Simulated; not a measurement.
# Manganese, hcp under revPBE: from relaxation to bulk modulus

Aim: take manganese in the hcp structure, relax it, solve it on a dense k-mesh, then scale the cell to 7 volumes from 88 to 112 % of the relaxed one and try a fit of the equation of state. The start is ferromagnetic. The k-meshes are 14×14×8 for the relaxation; 24×24×13 for the dense run; 16×16×9 for the volumes.

Computed with an electronic-structure code (DFT revPBE, plane waves (420 eV) with PAW, scalar-relativistic; PAW files made under PBE, frozen cores solved again for the functional, unless a step says otherwise).

## (1) Starting point

The structure is hexagonal, space group P6_3/mmc (No. 194). Conventional cell: a = 2.552 Å, b = 2.552 Å, c = 4.167 Å, α = 90.00°, β = 90.00°, γ = 120.00°. Mn (site symmetry -6m2) is surrounded by 12 Mn at 2.55 Å.

As a file:

```cif
data_structure
_symmetry_space_group_name_H-M 'P 1'
_symmetry_Int_Tables_number 1
_cell_length_a 2.5518
_cell_length_b 2.5518
_cell_length_c 4.1671
_cell_angle_alpha 90.000
_cell_angle_beta 90.000
_cell_angle_gamma 120.000
_cell_volume 23.50
loop_
_atom_site_label
_atom_site_type_symbol
_atom_site_fract_x
_atom_site_fract_y
_atom_site_fract_z
_atom_site_occupancy
Mn1 Mn 0.33333 0.66667 0.25000 1
Mn2 Mn 0.66667 0.33333 0.75000 1
```

Starting moments (μB): +3 ×2.

## (2) Relaxation of the cell

The input, input.yaml:

```yaml
crystal:
  lattice:
    - [2.5517868831, 0.0, 0.0]
    - [-1.2758934415, 2.2099122658, 0.0]
    - [0.0, 0.0, 4.1670679801]
  atoms:
    - { symbol: Mn, position: [0.3333333333, 0.6666666667, 0.25], spin: 3.0 }
    - { symbol: Mn, position: [0.6666666667, 0.3333333333, 0.75], spin: 3.0 }
hamiltonian:
  xc: revpbe
  pseudopotentials:
    kind: paw
    paw:
      Mn: "pseudopotentials/Mn.paw"
basis:
  ecutwfc: 420
  fft_grid_basis: typed
kpoints:
  mp_grid: { grid: [14, 14, 8], shift: [0, 0, 0] }
magnetization:
  spin_polarized: true
scf:
  occupations: { method: fermi_dirac, width: 0.05 }
relax:
  max_steps: 60
  f_tol: 0.01
  cell: {}
```

Run with:

```bash
$ dft run input.yaml --threads 2 --pin off --max-ram 5120MiB --backend cpu --events-out ev --progress --plain --runs-dir out
```

What it wrote, shortened:

```text
Warning: RAYON_NUM_THREADS=2 ignored (pool sized by the plan → 2); use --threads N
[...]
Pseudopotentials: kind: paw
Pseudopotential: Mn, paw, valence charge 15, recommended cutoff 420 eV (normal), <dir>
Functional definition: revPBE
[...]
Crystal: 2 atoms, lattice volume = 23.499 Å³
Basis set: ecut = 420 eV, 463 PW (Γ), exchange–correlation on 36×36×60 points (8 copies of the dense FFT grid, shifted against one another)
Bands: 22, of which v1, the nominal top of the filled ones, is band 15 counted from 1 (14 counted from 0)
Symmetry: 24 space group operations
Space group: P63/mmc (ITA 194), of the structure as read, at distance tolerance 2.9e-5 Å
Magnetic group: BNS 194.263 (UNI 1493), of the structure as read, at distance tolerance 2.9e-5 Å
k-points: 120 of 1568
[...]
Starting moments: Σ|m| = 6 μB on 2 of 2 sites
[...]
SCF iter   1: F=—  HF=-7802.980511 eV  |F-HF|=—  |Δ(HF+E_count)|=         —  Δρ=1.06e-1 (↑1.06e-1 ↓3.59e-2)  dr2=2.54e0  dr2_m=5.84e-1  M=4.682 μB ∫|m|=4.705 μB  β_m=0.30  ethr=3.10e-3  ⟨swp⟩=3.3  Hψ=18586  notcnv=0
[...]
WARN: the starting moments were not kept: the SCF closed with an absolute magnetisation of 5.6e-7 μB, where they sum to 6 μB in size (2 sites). That is at most 0.1 of that sum. Measured as dr2_m measures the in/out step, that magnetisation stands 2.2e-13 eV from none, at or under the [...]
relax step   1: F+E_penalty+E_count = -7804.02232333 eV  Δ(F+E_penalty+E_count) = +0.000e0 eV  max|allowed force component| = 9.758e-18 eV/Å  Δτ_max = 0.0000 Å  P = -17.705 GPa  Ω = 23.499 Å³  (16 SCF iters, dr2 threshold 1.00e-7 eV, accepted)
[...]
relax step   5: F+E_penalty+E_count = -7804.12862160 eV  Δ(F+E_penalty+E_count) = +8.059e-4 eV  max|allowed force component| = 4.626e-18 eV/Å  Δτ_max = 0.0000 Å  P = +0.022 GPa  Ω = 21.724 Å³  stress off target by 3.69e-2 GPa  SCF on the basis re-selected at this cell (its energy is not [...]
SCF converged after 9 iterations
Magnetization: -0.0000 μB (15.0000 up, 15.0000 down)
Absolute magnetization: 0.0000 μB (∫|ρ↑−ρ↓|, with the PAW one-centre terms)
Spin contamination: 0.0000 ħ² per cell (⟨S²⟩ above its minimum at these occupations)
Per-site moments (μB) at R_I (Å): [(-3.3139857283314624e-9, 1.022539580510101), (-3.3139856403768553e-9, 1.022539580510101)]
Free energy (F): -7804.128622 eV
[...]
E sigma→0 (E₀):  -7804.117561 eV
Entropy (-TS):   -0.022121 eV (-11.060 meV/atom)
Fermi energy:    20.021097 eV
[...]
--- Forces (eV/Å), atoms counted from 1 ---
  atom   1  Mn     0.00000000    -0.00000000    -0.00000000
  atom   2  Mn    -0.00000000     0.00000000     0.00000000
[...]
--- Stress (GPa, compression-positive) ---
        0.036874      -0.000000      -0.000000
       -0.000000       0.036874       0.000000
       -0.000000       0.000000      -0.007410
  P = ⅓ Tr σ = 0.0221 GPa (0.221 kbar)
--- Relaxed structure (4 steps of the walk, 4 accepted, 1 SCFs on fresh bases) ---
  F+E_penalty+E_count = -7804.12862160 eV   max|allowed force component| = 4.626e-18 eV/Å   (the final SCF, on the basis selected at the relaxed cell)
  cell:  # Å, volume = 21.7238 Å³
    - [2.4928567736551686, -2.8200891256330193e-11, -5.719353745767618e-35]
    - [-1.2464283868031616, 2.1588772939955905, 7.812782509836183e-35]
    - [-9.339704666745693e-35, 9.339704666745688e-35, 4.03654311787491]
  atoms:
    - { symbol: Mn, position: [0.33333333333333326, 0.6666666666666664, 0.24999999999999997] }
    - { symbol: Mn, position: [0.6666666666666665, 0.33333333333333326, 0.7499999999999998] }
```

Run time: 37 s. Hardware: 2 threads of Intel Xeon Platinum 8259CL at 2.50GHz (Skylake/Cascade Lake), shared host; peak memory 0.43 GiB.

Step by step:

| step | energy change (meV/atom) | largest force (eV/Å) | pressure (GPa) | volume (Å³/atom) |
| --- | --- | --- | --- | --- |
| 1 | 0.00 | 0.0000 | -17.70 | 11.750 |
| 2 | -50.63 | 0.0000 | -4.51 | 11.053 |
| 3 | -53.50 | 0.0000 | 0.73 | 10.832 |
| 4 | -53.55 | 0.0000 | -0.02 | 10.862 |
| 5 | -53.15 | 0.0000 | 0.02 | 10.862 |

Steps that repeat a cell are solved on a basis chosen anew, so their changes of energy are no gain of the relaxation.

Changes in the cell that was computed:

|  | before | after | change |
| --- | --- | --- | --- |
| a (Å) | 2.552 | 2.493 | -2.3 % |
| b (Å) | 2.552 | 2.493 | -2.3 % |
| c (Å) | 4.167 | 4.037 | -3.1 % |
| volume (Å³/atom) | 11.750 | 10.862 | -7.6 % |
| shortest distance (Å) | 2.552 | 2.479 | -2.9 % |
| space group (spins left aside) | P6_3/mmc | P6_3/mmc | same |

## (3) Single point on a dense mesh

The input, input.yaml:

```yaml
crystal:
  lattice:
    - [2.4928567737, 0.0, 0.0]
    - [-1.2464283868, 2.158877294, 0.0]
    - [0.0, 0.0, 4.0365431179]
  atoms:
    - { symbol: Mn, position: [0.3333333333, 0.6666666667, 0.25], spin: 3.0 }
    - { symbol: Mn, position: [0.6666666667, 0.3333333333, 0.75], spin: 3.0 }
hamiltonian:
  xc: revpbe
  pseudopotentials:
    kind: paw
    paw:
      Mn: "pseudopotentials/Mn.paw"
basis:
  ecutwfc: 420
  fft_grid_basis: typed
kpoints:
  mp_grid: { grid: [24, 24, 13], shift: [0, 0, 0] }
magnetization:
  spin_polarized: true
scf:
  occupations: { method: fermi_dirac, width: 0.05 }
output:
  write_density: true
  write_potential: true
  elf: true
  volumetric_format: npy
```

Run with:

```bash
$ dft run input.yaml --threads 2 --pin off --max-ram 5120MiB --backend cpu --events-out ev --progress --plain --runs-dir out
```

What it wrote, shortened:

```text
Warning: RAYON_NUM_THREADS=2 ignored (pool sized by the plan → 2); use --threads N
[...]
[... 3 set-up lines as earlier in the session ...]
[...]
Crystal: 2 atoms, lattice volume = 21.724 Å³
Basis set: ecut = 420 eV, 403 PW (Γ)
Bands: 22, of which v1, the nominal top of the filled ones, is band 15 counted from 1 (14 counted from 0)
[... 1 set-up line as earlier in the session ...]
Space group: P63/mmc (ITA 194), of the structure as read, at distance tolerance 2.8e-5 Å
Magnetic group: BNS 194.263 (UNI 1493), of the structure as read, at distance tolerance 2.8e-5 Å
k-points: 427 of 7488
[...]
Starting moments: Σ|m| = 6 μB on 2 of 2 sites
[...]
SCF iter   1: F=—  HF=-7807.501316 eV  |F-HF|=—  |Δ(HF+E_count)|=         —  Δρ=3.60e-1 (↑3.60e-1 ↓1.93e-1)  dr2=5.68e0  dr2_m=1.48e1  M=0.770 μB ∫|m|=0.807 μB  β_m=0.30  ethr=3.10e-3  ⟨swp⟩=3.4  Hψ=66181  notcnv=0
[...]
Starting moments: Σ|m| = 6 μB on 2 of 2 sites; this step starts from the density that it was given
[...]
WARN: the starting moments were not kept: 1 of 2 ended reversed and 1 kept their direction, counting a site from 0.1 of the cell's largest site moment. The largest reversed, site 0 (counted from 0, in the order of the report's site_moments_mub), started with +3.0 μB and closes at -6.2e-1 [...]
SCF converged after 2 iterations
Stability not told: the lowest value that the SCF's own minimisation read on its close, 9.7e-2 (residual 3.8e-7), is positive but too near zero to vouch for directions that it does not look along: no lower mode is shown, and none is ruled out
Magnetization: 0.0000 μB (15.0000 up, 15.0000 down)
Absolute magnetization: 1.2868 μB (∫|ρ↑−ρ↓|, with the PAW one-centre terms)
Spin contamination: 0.2801 ħ² per cell (⟨S²⟩ above its minimum at these occupations)
Per-site moments (μB) at R_I (Å): [(-0.6154632241321035, 1.0225395805188917), (0.6154632777005913, 1.0225395805188917)]
Free energy (F): -7804.134085 eV
[...]
E sigma→0 (E₀):  -7804.124368 eV
Entropy (-TS):   -0.019434 eV (-9.717 meV/atom)
Fermi energy:    20.033203 eV
[...]
--- Band table (eV; the first three rows and the last of 854) ---
[... band rows left out ...]
[...]
```

Run time: 2.8 min. Hardware: 2 threads of Intel Xeon Platinum 8259CL at 2.50GHz (Skylake/Cascade Lake), shared host; peak memory 1.5 GiB.

Density in a lattice plane of the grid's cell (edges 2.49 and 4.04 Å, at 0.333 of the third edge), which holds Mn. It is the smooth density of the valence electrons, not physical close to the nuclei.

Ten even steps from '0' (0.30 e/Å³) to '9' (24.38 e/Å³):
```
00000000000000
00000000111000
00000001343210
00000013687520
00000014799631
00000013687520
00000001344210
00000000111000
00000000000000
00000000000000
00000000000000
00000000000000
00000000000000
00000000000000
00000000000000
00000000000000
00000000000000
00000000000000
00000000000000
00000000000000
```
Columns run along the first of these edges and rows up along the second, over one cell in 14 and 20 even steps from the bottom left corner. Atoms in the plane (fractional): Mn at (0.67, 0.75).

Spin density (up less down) in a lattice plane of the grid's cell (edges 2.49 and 4.04 Å, at 0.333 of the third edge), which holds Mn.

Values in e/Å³, 12 rows by 8 columns:
```
 0.02  0.00  0.01  0.03  0.09  0.11  0.11  0.07
 0.03  0.01  0.01  0.06  0.31  0.67  0.56  0.19
 0.02  0.01  0.01  0.04  0.38  1.09  0.85  0.20
 0.03  0.01  0.01  0.06  0.32  0.68  0.58  0.20
 0.02  0.00  0.01  0.03  0.09  0.11  0.11  0.07
 0.00 -0.01 -0.01  0.01  0.02  0.02  0.02  0.02
-0.02 -0.03 -0.03 -0.01  0.00  0.00  0.00  0.00
-0.03 -0.06 -0.06 -0.03 -0.01  0.00  0.00 -0.01
-0.02 -0.04 -0.04 -0.02 -0.01  0.00  0.00 -0.01
-0.03 -0.06 -0.05 -0.03 -0.01  0.00  0.00 -0.01
-0.02 -0.03 -0.03 -0.01  0.00  0.01  0.00  0.00
 0.00 -0.01 -0.01  0.00  0.02  0.02  0.02  0.01
```
Columns run along the first of these edges and rows up along the second, over one cell in 8 and 12 even steps from the bottom left corner. Atoms in the plane (fractional): Mn at (0.67, 0.75).

## (4) Equation of state: 88 %

The input, input.yaml:

```yaml
crystal:
  lattice:
    - [2.3888646892, 0.0, 0.0]
    - [-1.1944323446, 2.0688175071, 0.0]
    - [0.0, 0.0, 3.8681545698]
  atoms:
    - { symbol: Mn, position: [0.3333333333, 0.6666666667, 0.25], spin: -0.615 }
    - { symbol: Mn, position: [0.6666666667, 0.3333333333, 0.75], spin: 0.615 }
hamiltonian:
  xc: revpbe
  pseudopotentials:
    kind: paw
    paw:
      Mn: "pseudopotentials/Mn.paw"
basis:
  ecutwfc: 420
  fft_grid_basis: typed
kpoints:
  mp_grid: { grid: [16, 16, 9], shift: [0, 0, 0] }
magnetization:
  spin_polarized: true
scf:
  occupations: { method: fermi_dirac, width: 0.05 }
  lower_state_search: "off"
output:
  stress: true
```

Run with:

```bash
$ dft run input.yaml --threads 2 --pin off --max-ram 5120MiB --backend cpu --events-out ev --progress --plain --runs-dir out
```

What it wrote, shortened:

```text
Warning: RAYON_NUM_THREADS=2 ignored (pool sized by the plan → 2); use --threads N
[...]
[... 3 set-up lines as earlier in the session ...]
[...]
Crystal: 2 atoms, lattice volume = 19.117 Å³
Basis set: ecut = 420 eV, 373 PW (Γ)
Bands: 20, of which v1, the nominal top of the filled ones, is band 15 counted from 1 (14 counted from 0)
Symmetry: 12 space group operations
Space group: P-6m2 (ITA 187), of the structure as read, at distance tolerance 2.7e-5 Å
Magnetic group: BNS 194.267 (UNI 1497), of the structure as read, at distance tolerance 2.7e-5 Å
k-points: 150 of 2304 (time reversal used)
[...]
Starting moments: Σ|m| = 1.23 μB on 2 of 2 sites
Starting magnetic order: antiferromagnet; an inversion exchanges its spin sublattices: spin-degenerate at every k-point
[...]
SCF iter  25: F=-7803.798237 eV  HF=-7803.798237 eV  |F-HF|=3.17e-10  |Δ(HF+E_count)|=  9.82e-11  Δρ=9.44e-7 (↑9.44e-7 ↓7.84e-7)  dr2=3.32e-10  dr2_m=1.33e-11  M=-0.000 μB ∫|m|=0.000 μB  ethr=1.00e-12  ⟨swp⟩=1.1  Hψ=16926  notcnv=0
WARN: the starting moments were not kept: the SCF closed with an absolute magnetisation of 7.0e-6 μB, where they sum to 1.23 μB in size (2 sites). That is at most 0.1 of that sum. Measured as dr2_m measures the in/out step, that magnetisation stands 4.8e-11 eV from none, at or under the [...]
SCF converged after 25 iterations
Magnetization: -0.0000 μB (15.0000 up, 15.0000 down)
Absolute magnetization: 0.0000 μB (∫|ρ↑−ρ↓|, with the PAW one-centre terms)
Spin contamination: 0.0000 ħ² per cell (⟨S²⟩ above its minimum at these occupations)
Per-site moments (μB) at R_I (Å): [(-5.44128583639764e-6, 0.9798832901429424), (1.1808769945562205e-6, 0.9798832901429424)]
Free energy (F): -7803.798237 eV
[...]
E sigma→0 (E₀):  -7803.789202 eV
Entropy (-TS):   -0.018070 eV (-9.035 meV/atom)
Fermi energy:    23.228017 eV
[...]
--- Stress (GPa, compression-positive) ---
       45.714704      -0.000000       0.000000
        0.000000      45.714704       0.000000
        0.000000       0.000000      45.240376
  P = ⅓ Tr σ = 45.5566 GPa (455.566 kbar)
```

Wall time 26 s (2 threads of Intel Xeon Platinum 8259CL at 2.50GHz (Skylake/Cascade Lake), shared host); peak memory 0.43 GiB.

## (5) Equation of state: 92 %

Changes to input.yaml since step 4:

```diff
@@ -2,5 +2,5 @@
   lattice:
-    - [2.3888646892, 0.0, 0.0]
-    - [-1.1944323446, 2.0688175071, 0.0]
-    - [0.0, 0.0, 3.8681545698]
+    - [2.4245246434, 0.0, 0.0]
+    - [-1.2122623217, 2.0996999333, 0.0]
+    - [0.0, 0.0, 3.925896733]
   atoms:
```

Run with:

```bash
$ dft run input.yaml --threads 2 --pin off --max-ram 5120MiB --backend cpu --events-out ev --progress --plain --runs-dir out
```

What it wrote, shortened:

```text
Warning: RAYON_NUM_THREADS=2 ignored (pool sized by the plan → 2); use --threads N
[...]
[... 3 set-up lines as earlier in the session ...]
[...]
Crystal: 2 atoms, lattice volume = 19.986 Å³
Basis set: ecut = 420 eV, 391 PW (Γ)
Bands: 20, of which v1, the nominal top of the filled ones, is band 15 counted from 1 (14 counted from 0)
[... 2 set-up lines as earlier in the session ...]
Magnetic group: BNS 194.267 (UNI 1497), of the structure as read, at distance tolerance 2.7e-5 Å
k-points: 150 of 2304 (time reversal used)
[...]
Starting moments: Σ|m| = 1.23 μB on 2 of 2 sites
Starting magnetic order: antiferromagnet; an inversion exchanges its spin sublattices: spin-degenerate at every k-point
[...]
SCF iter  27: F=-7803.993096 eV  HF=-7803.993096 eV  |F-HF|=3.09e-11  |Δ(HF+E_count)|=  4.55e-11  Δρ=4.89e-7 (↑4.89e-7 ↓2.06e-7)  dr2=4.11e-11  dr2_m=1.03e-11  M=-0.000 μB ∫|m|=0.000 μB  ethr=1.00e-12  ⟨swp⟩=1.3  Hψ=18272  notcnv=0
WARN: the starting moments were not kept: the SCF closed with an absolute magnetisation of 4.6e-5 μB, where they sum to 1.23 μB in size (2 sites). That is at most 0.1 of that sum. Measured as dr2_m measures the in/out step, that magnetisation stands 1.5e-9 eV from none, at or under the [...]
SCF converged after 27 iterations
Magnetization: -0.0000 μB (15.0000 up, 15.0000 down)
Absolute magnetization: 0.0000 μB (∫|ρ↑−ρ↓|, with the PAW one-centre terms)
Spin contamination: 0.0000 ħ² per cell (⟨S²⟩ above its minimum at these occupations)
Per-site moments (μB) at R_I (Å): [(2.0397735381855374e-5, 0.9945105703695813), (-2.4023293378178275e-5, 0.9945105703695813)]
Free energy (F): -7803.993096 eV
[...]
E sigma→0 (E₀):  -7803.983404 eV
Entropy (-TS):   -0.019385 eV (-9.692 meV/atom)
Fermi energy:    22.070798 eV
[...]
--- Stress (GPa, compression-positive) ---
       27.091548      -0.000000       0.000000
        0.000000      27.091548       0.000000
        0.000000       0.000000      26.755626
  P = ⅓ Tr σ = 26.9796 GPa (269.796 kbar)
```

Wall time 25 s (2 threads of Intel Xeon Platinum 8259CL at 2.50GHz (Skylake/Cascade Lake), shared host); peak memory 0.44 GiB.

## (6) Equation of state: 96 %

Changes to input.yaml since step 5:

```diff
@@ -2,5 +2,5 @@
   lattice:
-    - [2.4245246434, 0.0, 0.0]
-    - [-1.2122623217, 2.0996999333, 0.0]
-    - [0.0, 0.0, 3.925896733]
+    - [2.4591653899, 0.0, 0.0]
+    - [-1.2295826949, 2.1296996998, 0.0]
+    - [0.0, 0.0, 3.9819885503]
   atoms:
```

Run with:

```bash
$ dft run input.yaml --threads 2 --pin off --max-ram 5120MiB --backend cpu --events-out ev --progress --plain --runs-dir out
```

What it wrote, shortened:

```text
Warning: RAYON_NUM_THREADS=2 ignored (pool sized by the plan → 2); use --threads N
[...]
[... 3 set-up lines as earlier in the session ...]
[...]
Crystal: 2 atoms, lattice volume = 20.855 Å³
Basis set: ecut = 420 eV, 391 PW (Γ)
Bands: 20, of which v1, the nominal top of the filled ones, is band 15 counted from 1 (14 counted from 0)
[... 1 set-up line as earlier in the session ...]
Space group: P-6m2 (ITA 187), of the structure as read, at distance tolerance 2.8e-5 Å
Magnetic group: BNS 194.267 (UNI 1497), of the structure as read, at distance tolerance 2.8e-5 Å
k-points: 150 of 2304 (time reversal used)
[...]
Starting moments: Σ|m| = 1.23 μB on 2 of 2 sites
Starting magnetic order: antiferromagnet; an inversion exchanges its spin sublattices: spin-degenerate at every k-point
[...]
SCF iter  21: F=-7804.097706 eV  HF=-7804.097706 eV  |F-HF|=3.49e-9  |Δ(HF+E_count)|=   1.18e-8  Δρ=3.01e-6 (↑8.99e-7 ↓3.01e-6)  dr2=3.72e-9  dr2_m=2.79e-10  M=-0.000 μB ∫|m|=0.513 μB  ethr=1.10e-11  ⟨swp⟩=2.0  Hψ=21351  notcnv=0
[...]
SCF converged after 21 iterations
Magnetization: -0.0000 μB (15.0000 up, 15.0000 down)
Absolute magnetization: 0.5129 μB (∫|ρ↑−ρ↓|, with the PAW one-centre terms)
Spin contamination: 0.0562 ħ² per cell (⟨S²⟩ above its minimum at these occupations)
Per-site moments (μB) at R_I (Å): [(-0.24526653434709758, 1.0087197839689326), (0.24526566750675152, 1.0087197839689326)]
Free energy (F): -7804.097706 eV
[...]
E sigma→0 (E₀):  -7804.087788 eV
Entropy (-TS):   -0.019835 eV (-9.917 meV/atom)
Fermi energy:    21.004769 eV
[...]
--- Stress (GPa, compression-positive) ---
       12.453833      -0.000000       0.000000
       -0.000000      12.453833       0.000000
        0.000000       0.000000      12.344360
  P = ⅓ Tr σ = 12.4173 GPa (124.173 kbar)
```

Run time: 21 s. Hardware: 2 threads of Intel Xeon Platinum 8259CL at 2.50GHz (Skylake/Cascade Lake), shared host; peak memory 0.43 GiB.

## (7) Equation of state: 100 %

Changes to input.yaml since step 6:

```diff
@@ -2,5 +2,5 @@
   lattice:
-    - [2.4591653899, 0.0, 0.0]
-    - [-1.2295826949, 2.1296996998, 0.0]
-    - [0.0, 0.0, 3.9819885503]
+    - [2.4928567737, 0.0, 0.0]
+    - [-1.2464283868, 2.158877294, 0.0]
+    - [0.0, 0.0, 4.0365431179]
   atoms:
```

Run with:

```bash
$ dft run input.yaml --threads 2 --pin off --max-ram 5120MiB --backend cpu --events-out ev --progress --plain --runs-dir out
```

What it wrote, shortened:

```text
Warning: RAYON_NUM_THREADS=2 ignored (pool sized by the plan → 2); use --threads N
[...]
[... 3 set-up lines as earlier in the session ...]
[...]
Crystal: 2 atoms, lattice volume = 21.724 Å³
Basis set: ecut = 420 eV, 403 PW (Γ)
Bands: 20, of which v1, the nominal top of the filled ones, is band 15 counted from 1 (14 counted from 0)
[... 2 set-up lines as earlier in the session ...]
Magnetic group: BNS 194.267 (UNI 1497), of the structure as read, at distance tolerance 2.8e-5 Å
k-points: 150 of 2304 (time reversal used)
[...]
Starting moments: Σ|m| = 1.23 μB on 2 of 2 sites
Starting magnetic order: antiferromagnet; an inversion exchanges its spin sublattices: spin-degenerate at every k-point
[...]
spin-set hold released at iteration 8 (site moments contracting): the magnetisation degrees of freedom join the quasi-Newton model from the next iteration; the mixer history was flushed
[...]
SCF iter  20: F=-7804.135546 eV  HF=-7804.135546 eV  |F-HF|=5.95e-8  |Δ(HF+E_count)|=   6.07e-9  Δρ=9.64e-6 (↑9.64e-6 ↓5.89e-6)  dr2=6.40e-8  dr2_m=1.55e-9  M=0.000 μB ∫|m|=1.255 μB  ethr=3.33e-10  ⟨swp⟩=3.0  Hψ=21162  notcnv=0
[...]
SCF converged after 20 iterations
Magnetization: 0.0000 μB (15.0000 up, 15.0000 down)
Absolute magnetization: 1.2554 μB (∫|ρ↑−ρ↓|)
Spin contamination: 0.2683 ħ² per cell (⟨S²⟩ above its minimum at these occupations)
Per-site moments (μB) at R_I (Å): [(-0.6005736553064308, 1.0225395805188915), (0.6005933251146427, 1.0225395805188915)]
Free energy (F): -7804.135546 eV
[...]
E sigma→0 (E₀):  -7804.126036 eV
Entropy (-TS):   -0.019022 eV (-9.511 meV/atom)
Fermi energy:    20.027404 eV
[...]
--- Stress (GPa, compression-positive) ---
        1.853069      -0.000000       0.000000
       -0.000000       1.853069       0.000000
        0.000000       0.000000       2.484708
  P = ⅓ Tr σ = 2.0636 GPa (20.636 kbar)
```

Wall time 18 s (2 threads of Intel Xeon Platinum 8259CL at 2.50GHz (Skylake/Cascade Lake), shared host); peak memory 0.44 GiB.

(Continued in part 2 of 2.)
